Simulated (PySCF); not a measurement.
# doublet BCl2F+: levels of theory compared

Wanted: a comparison of 4 runs (U-r2SCAN/6-311+G**, UBLYP/6-311+G**, UM06-L/6-311+G**, USVWN5/6-311+G**) of doublet BCl2F+. Input form: a Python script.

The results are computed with PySCF 2.14.0.

## 1. Starting point

The species is BCl2F+ (4 atoms), meant as a doublet with charge +1. As SMILES of the parent species, `FB(Cl)Cl`. The shape is that of a PBE0-D4/def2-TZVP optimisation. That shape belongs to the parent species and isn't relaxed for this state.

Bond lengths: F1–B2 1.310 Å, B2–Cl3 1.739 Å, B2–Cl4 1.739 Å. Angles: F1–B2–Cl3 119.3°, F1–B2–Cl4 119.3°, Cl3–B2–Cl4 121.5°.

## 2. The energy at U-r2SCAN/6-311+G(d,p) (run 1)

Input file job.py:

```python
from pyscf import gto, dft

mol = gto.Mole()
mol.atom = '''
F        0.114370      -1.165320      -0.781190
B        0.007910      -0.080610      -0.054040
Cl      -1.549540       0.373780       0.571420
Cl       1.427260       0.872140       0.263810
'''
mol.verbose = 3
mol.spin = 1
mol.basis = '6-311+g**'
mol.max_memory = 1860
mol.charge = 1
mol.build()

mf = dft.UKS(mol)
mf.xc = 'r2scan'
mf.grids.level = 5
mf.conv_tol = 1e-10
mf.kernel()
if not mf.converged:
    mf = mf.newton().run(mf.mo_coeff, mf.mo_occ)

e_final = mf.e_tot
print('Final energy', e_final)
```

Run with:

```
OMP_NUM_THREADS=1 python job.py
```

What it wrote:

```text
WARN: HOMO -0.343079256772405 >= LUMO -0.343079256772409

converged SCF energy = -1044.74422236606  <S^2> = 0.75355233  2S+1 = 2.0035492
Final energy -1044.7442223660573
```

It took 66 s on 1 thread of Arm Neoverse V2, shared host; peak memory 0.6 GiB.

## 3. The energy at UBLYP/6-311+G(d,p) (run 2)

Input file run.py:

```python
from pyscf import gto, dft

molecule = gto.M(
    atom='''
F      0.216128    -2.202136    -1.476235
B      0.014948    -0.152331    -0.102121
Cl    -2.928206     0.706342     1.079827
Cl     2.697131     1.648106     0.498529
''',
    charge=1,
    unit='bohr',
    max_memory=1860,
    spin=1,
    basis='6-311+g**',
    verbose=3,
)

myscf = dft.UKS(molecule, xc='blyp')
myscf.conv_tol = 1e-10
myscf.grids.level = 5
myscf.kernel()
if not myscf.converged:
    myscf = myscf.newton().run(myscf.mo_coeff, myscf.mo_occ)

e_final = myscf.e_tot
print('E(%s) = %.9f' % ('BLYP', e_final))
```

Run with:

```
OMP_NUM_THREADS=1 python run.py
```

What it wrote:

```text
WARN: HOMO -0.322779340005664 >= LUMO -0.32277934000566

converged SCF energy = -1044.85659661921  <S^2> = 0.75172073  2S+1 = 2.00172
E(BLYP) = -1044.856596619
```

Run time: 28 s. Hardware: 1 thread of Arm Neoverse V2, shared host; peak memory 0.55 GiB.

Run 3 isn't shown in full; the table further down has it.

## 4. The energy at USVWN5/6-311+G(d,p) (run 4)

Input file job.py:

```python
from pyscf import gto, dft

mol = gto.Mole()
mol.atom = '''
F      0.216128    -2.202136    -1.476235
B      0.014948    -0.152331    -0.102121
Cl    -2.928206     0.706342     1.079827
Cl     2.697131     1.648106     0.498529
'''
mol.unit = 'bohr'
mol.verbose = 3
mol.basis = '6-311+g**'
mol.max_memory = 1860
mol.charge = 1
mol.spin = 1
mol.build()

calc0 = dft.UKS(mol)
calc0.xc = 'svwn'
calc0.grids.level = 5
calc0.conv_tol = 1e-10
calc0.kernel()
if not calc0.converged:
    calc0 = calc0.newton().run(calc0.mo_coeff, calc0.mo_occ)

energy = calc0.e_tot
print('E = %.10f Eh' % energy)
```

Run with:

```
OMP_NUM_THREADS=1 python job.py
```

What it wrote:

```text
converged SCF energy = -1041.01209093455  <S^2> = 0.75110132  2S+1 = 2.001101
E = -1041.0120909346 Eh
```

Wall time 17 s (1 thread of Arm Neoverse V2, shared host); peak memory 0.37 GiB.

## 5. The series

| run | level | energy (Eh) | HOMO energy (eV) | LUMO energy (eV) | ⟨S²⟩ | wall time |
| --- | --- | --- | --- | --- | --- | --- |
| 1 | U-r2SCAN/6-311+G** | -1044.744222 | -15.85 | -15.05 | 0.754 | 66 s |
| 2 | UBLYP/6-311+G** | -1044.856597 | -15.31 | -14.80 | 0.752 | 28 s |
| 3 | UM06-L/6-311+G** | -1044.834296 | -15.66 | -14.99 | 0.753 | 70 s |
| 4 | USVWN5/6-311+G** | -1041.012091 | -15.58 | -15.22 | 0.751 | 17 s |

## 6. What came out

| quantity | value |
| --- | --- |
| run 4: total energy | -1041.01209 Eh |
| run 4: HOMO energy (highest over α and β) | -15.58 eV |
| run 4: LUMO energy (lowest over α and β) | -15.22 eV |
| run 4: ⟨S²⟩ | 0.751 |

**Reading.** Totals of different functionals can't be ranked against each other. All runs together took 3 min, the longest 70 s.
